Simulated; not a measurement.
# Monolayer Te2Mo (1H type, a generated structure): simulated STM, part 2 of 3

Aim: relax monolayer Te2Mo (1H type, a generated structure), then simulate its STM images at several biases.

DFT PBE+D3(BJ), scalar-relativistic, plane waves, PAW. Earlier steps stand in the parts before.

## 4. Relaxing the atoms

Input file input.yaml:

```yaml
crystal:
  lattice:
    - [3.5034443479, 0.0, 0.0]
    - [-1.7517221739, 3.034071806, 0.0]
    - [0.0, 0.0, 21.631868985]
  atoms:
    - { symbol: Mo, position: [0.0, 0.0, 0.5000000017] }
    - { symbol: Te, position: [0.3333333333, 0.6666666667, 0.5839471843] }
    - { symbol: Te, position: [0.3333333333, 0.6666666667, 0.4160528157] }
basis:
  ecutwfc: 420.0
  fft_grid_basis: typed
kpoints:
  mp_grid: { grid: [9, 9, 1] }
hamiltonian:
  xc: pbe
  dispersion: d3bj
scf:
  occupations: { method: gaussian, width: 0.05 }
output:
  forces: true
  eigenvalues: true
efield:
  axis: 3
  dipole_correction: true
  ramp_width: 0.04
relax:
  adjacent_minimum: "off"
  f_tol: 0.04
  max_steps: 40
```

Launch:

```bash
$ dft run input.yaml --threads 1 --pin off --max-ram 2211MiB --backend cpu --events-out ev --progress --plain --runs-dir out
```

Output:

```text
Warning: RAYON_NUM_THREADS=1 ignored (pool sized by the plan → 1); use --threads N
Engine: dft, x86_64-unknown-linux-gnu
Pseudopotentials: kind: paw
Pseudopotential: Mo, paw, valence charge 14, recommended cutoff 420 eV (normal), Mo.paw
Pseudopotential: Te, paw, valence charge 16, recommended cutoff 420 eV (normal), Te.paw
Functional definition: PBE
  parameter kappa = 0.804
  parameter beta = 0.06672455060314922
  exchange = pbe_x(kappa = kappa, mu = beta*pi^2/3)
  correlation = pbe_c(beta = beta)
Crystal: 3 atoms, lattice volume = 229.940 Å³
Basis set: ecut = 420 eV, 4471 PW (Γ), exchange–correlation on 48×48×300 points (8 copies of the dense FFT grid, shifted against one another)
Bands: 28, of which v1, the nominal top of the filled ones, is band 23 counted from 1 (22 counted from 0)
Symmetry: 6 space group operations
k-points: 12 of 81 (time reversal used)
Non-local potential: Mo, projectors of the file, l = 0: 3, l = 1: 2, l = 2: 2, l = 3: 1
Non-local potential: Te, projectors of the file, l = 0: 2, l = 1: 2, l = 2: 2, l = 3: 2
PAW form: soft (Blöchl's): semilocal exchange-correlation on the pseudo side does not see the compensation charge
PAW one-centre angular grid: Mo, 590 points (default); XC on 64 Gauss nodes
PAW one-centre angular grid: Te, 590 points (default); XC on 64 Gauss nodes
Initial density: superposition of atomic densities (neutral atoms: chi_scale 0, normalization atom), corrected by the library's trained network
Initial wavefunctions: pseudopotential atomic-orbital guess
Functional: x = pbe(κ = 0.804, μ = 0.2195149727645171), c = pbe(β = 0.06672455060314922)
SCF iter   1: F=—  HF=-18917.909843 eV  |F-HF|=—  |Δ(HF+E_count)|=         —  Δρ=2.82e-3  dr2=7.10e-3  ethr=1.77e-3  p=-0.000 e·Å  D=-6.97e-10 V/Å  ΔV_dip=0.00 eV  dr2_dipole=1.79e-8  V_vac-E_F(+/−)=4.35/4.35 eV  ⟨swp⟩=9.8  Hψ=1748  notcnv=0
efield: sawtooth ramp at fractional position 0.9800 (placed from the atoms, in the widest stretch of the axis that holds none; the zero of the levels goes with the place), width 0.0400; the density the first Hamiltonian is built on has a dipole p = -0.000 e·Å; the dipole correction subtracts the counter field D = -6.97e-10 V/Å, which shifts the + side's vacuum level by +0.00 eV against the − side's; the planar-averaged density in the ramp window peaks in size at 1.4e-5 e/Å³
preconditioner: auto → Resta (q_TF=auto, 2.086 Å⁻¹)  ε∞=3.0  [insulator: Δε(μ)=1.209 eV  Ē_g=7.287 eV  σ=0.050 eV  W_gap=1.00  n_scr=20 (ndim 8)  ℏωp=10.4 eV  f_vac=0.653  D(μ)=0.00/eV (n_scr^D=0)  ε∞_Penn≈3.0  vacuum switching on, ρ_ref=3.9e-3 e/Å³]
SCF iter   2: F=—  HF=-18917.914240 eV  |F-HF|=—  |Δ(HF+E_count)|=   4.40e-3  Δρ=1.53e-3  dr2=2.74e-3  ethr=1.54e-5  p=0.000 e·Å  D=2.79e-5 V/Å  ΔV_dip=-0.00 eV  dr2_dipole=1.02e-7  V_vac-E_F(+/−)=4.28/4.28 eV  ⟨swp⟩=2.2  Hψ=591  notcnv=0  defer=12
SCF iter   3: F=—  HF=-18917.916709 eV  |F-HF|=—  |Δ(HF+E_count)|=   2.47e-3  Δρ=9.42e-4  dr2=4.90e-3  ethr=5.95e-6  p=-0.000 e·Å  D=-6.68e-5 V/Å  ΔV_dip=0.00 eV  dr2_dipole=5.37e-7  V_vac-E_F(+/−)=4.29/4.29 eV  ⟨swp⟩=2.5  Hψ=520  notcnv=0  defer=12
SCF iter   4: F=—  HF=-18917.916622 eV  |F-HF|=—  |Δ(HF+E_count)|=   8.69e-5  Δρ=1.20e-4  dr2=3.06e-5  ethr=5.95e-6  p=0.000 e·Å  D=7.11e-6 V/Å  ΔV_dip=-0.00 eV  dr2_dipole=8.64e-9  V_vac-E_F(+/−)=4.24/4.24 eV  ⟨swp⟩=2.0  Hψ=397  notcnv=0  defer=12
iter 5 did not close the SCF: its close was put off for the readings that it lacked (scf_convergence_deferred on its scf_iter line)
SCF iter   5: F=-18917.916643 eV  HF=-18917.916639 eV  |F-HF|=3.93e-6  |Δ(HF+E_count)|=   1.67e-5  Δρ=4.19e-5  dr2=4.59e-6  ethr=6.66e-8  p=-0.000 e·Å  D=-1.58e-5 V/Å  ΔV_dip=0.00 eV  dr2_dipole=3.15e-8  V_vac-E_F(+/−)=4.24/4.24 eV  ⟨swp⟩=2.5  Hψ=654  notcnv=0  defer=12
SCF iter   6: F=-18917.916643 eV  HF=-18917.916644 eV  |F-HF|=1.13e-6  |Δ(HF+E_count)|=   4.81e-6  Δρ=1.23e-5  dr2=1.66e-6  ethr=9.97e-9  p=0.000 e·Å  D=5.48e-5 V/Å  ΔV_dip=-0.00 eV  dr2_dipole=3.75e-7  V_vac-E_F(+/−)=4.23/4.23 eV  ⟨swp⟩=9.5  Hψ=1344  notcnv=0
SCF 1 converged in 6 iterations: F = -18917.916643 eV  dr2 = 1.66e-6
relax step   1: F+E_penalty+E_count = -18917.91664276 eV  Δ(F+E_penalty+E_count) = +0.000e0 eV  max|allowed force component| = 1.722e-2 eV/Å  Δτ_max = 0.0000 Å  (6 SCF iters, dr2 threshold 4.00e-5 eV, accepted)
Initial density: handed on by an earlier stage of this run
Initial wavefunctions: those handed on with the density
iter 1 solved again at ethr=3.61e-9 eV; its pass at ethr=3.10e-3 eV (dr2=1.66e-6 eV) is discarded
SCF iter   1: F=—  HF=-18917.916617 eV  |F-HF|=—  |Δ(HF+E_count)|=         —  Δρ=1.23e-5  dr2=1.66e-6  ethr=3.61e-9  p=0.000 e·Å  D=5.48e-5 V/Å  ΔV_dip=-0.00 eV  dr2_dipole=3.74e-7  V_vac-E_F(+/−)=4.23/4.23 eV  ⟨swp⟩=1.0  Hψ=960  notcnv=0
efield: sawtooth ramp at fractional position 0.9800 (handed on by an earlier solve), width 0.0400; the density the first Hamiltonian is built on has a dipole p = 0.000 e·Å; the dipole correction subtracts the counter field D = 5.48e-5 V/Å, which shifts the + side's vacuum level by -0.00 eV against the − side's; the planar-averaged density in the ramp window peaks in size at 3.8e-6 e/Å³
preconditioner: auto → Resta (q_TF=auto, 2.086 Å⁻¹)  ε∞=3.0  [insulator: Δε(μ)=1.189 eV  Ē_g=7.283 eV  σ=0.050 eV  W_gap=1.00  n_scr=20 (ndim 8)  ℏωp=10.4 eV  f_vac=0.652  D(μ)=0.00/eV (n_scr^D=0)  ε∞_Penn≈3.0  vacuum switching on, ρ_ref=3.8e-3 e/Å³]
SCF iter   2: F=—  HF=-18917.916644 eV  |F-HF|=—  |Δ(HF+E_count)|=   2.70e-5  Δρ=1.06e-5  dr2=2.42e-6  ethr=3.61e-9  p=-0.000 e·Å  D=-7.34e-5 V/Å  ΔV_dip=0.00 eV  dr2_dipole=6.79e-7  V_vac-E_F(+/−)=4.23/4.23 eV  ⟨swp⟩=2.0  Hψ=392  notcnv=0
SCF iter   3: F=—  HF=-18917.916644 eV  |F-HF|=—  |Δ(HF+E_count)|=   1.42e-7  Δρ=5.82e-6  dr2=2.24e-7  ethr=3.61e-9  p=0.000 e·Å  D=1.48e-5 V/Å  ΔV_dip=-0.00 eV  dr2_dipole=2.67e-8  V_vac-E_F(+/−)=4.23/4.23 eV  ⟨swp⟩=2.0  Hψ=373  notcnv=0
SCF iter   4: F=-18917.916644 eV  HF=-18917.916644 eV  |F-HF|=3.31e-9  |Δ(HF+E_count)|=   1.51e-7  Δρ=9.69e-7  dr2=7.01e-9  ethr=2.17e-10  p=0.000 e·Å  D=2.15e-6 V/Å  ΔV_dip=-0.00 eV  dr2_dipole=2.68e-10  V_vac-E_F(+/−)=4.23/4.23 eV  ⟨swp⟩=8.1  Hψ=1289  notcnv=0
SCF 2 converged in 4 iterations: F = -18917.916644 eV  dr2 = 7.01e-9
relax step   2: F+E_penalty+E_count = -18917.91664430 eV  Δ(F+E_penalty+E_count) = -1.541e-6 eV  max|allowed force component| = 1.691e-2 eV/Å  Δτ_max = 0.0000 Å  (4 SCF iters, accepted)
SCF converged after 4 iterations
Free energy (F): -18917.916644 eV
Harris-Foulkes:  -18917.916644 eV  (|F-HF|=3.31e-9)
Internal energy: -18917.916644 eV  (E = F + TS)
E sigma→0 (E₀):  -18917.916644 eV
Fermi energy:    1.358860 eV
Dipole field:    D = -0.000018 V/Å  (p = -0.000023 e·Å, saw-weighted, corrected)
Work function:   Φ+ = 4.2328 eV   Φ− = 4.2324 eV
Levels:          The Fermi level and band energies are counted from a zero that moves with the ramp; work functions are not
--- Per-component energies (eV) ---
  E_band       = -1102.726744
  E_kinetic    = 804.348006
  E_local      = -39064.204656  (includes V_loc(G=0)·N_el)
  E_nonlocal   = -476.332472
  E_hartree    = 19488.430882
  E_xc         = -432.665561
  E_vxc        = -438.122708  (∫ρ·V_xc dr)
  E_paw        = -12527.002517  (= ΣΔE_a)
  E_vpaw       = -905.264395  (= ΣTr[D̂ρ^β])
  E_aug_tail   = -0.000316  (compensation charges beyond the density's cutoff)
  E_efield     = 0.000000  (sawtooth field / dipole correction)
  E_vefield    = 0.000000  (∫n·V_field dr)
  E_ewald      = 13290.713992
  E_disp       = -1.204003  (pairwise vdW)
  E_smearing   = -0.000000  (= −TS)
  E_closure    = -0.000000  (closes the sum)
  Σ components = -18917.916644   (vs F -18917.916644, Δ=0.00e0)
--- Forces (eV/Å), atoms counted from 1 ---
  atom   1  Mo    -0.00000000     0.00000000     0.00000800
  atom   2  Te     0.00000000     0.00000000     0.01689488
  atom   3  Te     0.00000000     0.00000000    -0.01690634
  max |Σ_I F_I| component: 3.47e-6 eV/Å
--- Band table (eV; the first three rows and the last of 12) ---
  k-point 0: bands = ["-59.8903", "-35.7792", "-35.7792", "-35.7687", "-35.7687", "-35.7065", "-35.7065", "-35.6956", "-35.6956", "-35.6826", "-35.6743", "-34.0636", "-33.8974", "-33.8974", "-11.9461", "-11.0209", "-4.2904", "-1.1045", "-0.8353", "-0.8353", "-0.0570", "-0.0570", "0.1846", "3.9644", "3.9644", "4.2394", "4.2394", "4.8965"]
  k-point 1: bands = ["-59.8891", "-35.7781", "-35.7762", "-35.7706", "-35.7661", "-35.7075", "-35.7071", "-35.6991", "-35.6959", "-35.6815", "-35.6729", "-34.0552", "-33.9144", "-33.9005", "-11.7709", "-10.8975", "-4.0994", "-1.3716", "-1.2143", "-0.6908", "-0.2794", "0.0095", "0.1775", "3.3298", "3.3365", "3.8756", "4.0939", "5.1558"]
  k-point 2: bands = ["-59.8863", "-35.7760", "-35.7752", "-35.7688", "-35.7596", "-35.7102", "-35.7085", "-35.7072", "-35.6965", "-35.6788", "-35.6692", "-34.0341", "-33.9575", "-33.9086", "-11.2749", "-10.5495", "-3.6216", "-2.1584", "-2.0075", "-0.7599", "-0.3174", "-0.3029", "0.0018", "2.3556", "2.9585", "3.1655", "4.3146", "5.6727"]
  k-point 11: bands = ["-59.8793", "-35.7825", "-35.7603", "-35.7562", "-35.7557", "-35.7271", "-35.7163", "-35.7018", "-35.7014", "-35.6750", "-35.6610", "-34.0151", "-33.9842", "-33.9730", "-9.5363", "-9.3566", "-3.8282", "-3.6821", "-3.1092", "-2.2723", "-2.1663", "-1.0379", "0.7642", "1.9535", "2.5806", "3.3705", "4.9295", "5.9004"]
--- Relaxed structure (2 steps of the walk, 2 accepted, 0 SCFs on fresh bases) ---
  F+E_penalty+E_count = -18917.91664430 eV   max|allowed force component| = 1.691e-2 eV/Å
  atoms:
    - { symbol: Mo, position: [-3.0814879110195774e-33, -2.878355989888598e-17, 0.5000000017000001] }
    - { symbol: Te, position: [0.3333333333333334, 0.6666666666666667, 0.5839471843000003] }
    - { symbol: Te, position: [0.3333333333333334, 0.6666666666666667, 0.41605281570000013] }
```

Wall time 14 s (1 thread of Intel Xeon Platinum 8259CL at 2.50GHz (Skylake/Cascade Lake), shared host); peak memory 0.48 GiB.

Step by step:

```csv
step,E - E(step 1) (eV/cell),largest force component (eV/Å)
1,0.0000,0.0172
2,0.0000,0.0169
```

Step 1 is the start.

This gives gap on the mesh 1.19 eV.

(Part 2 of 3 ends here.)
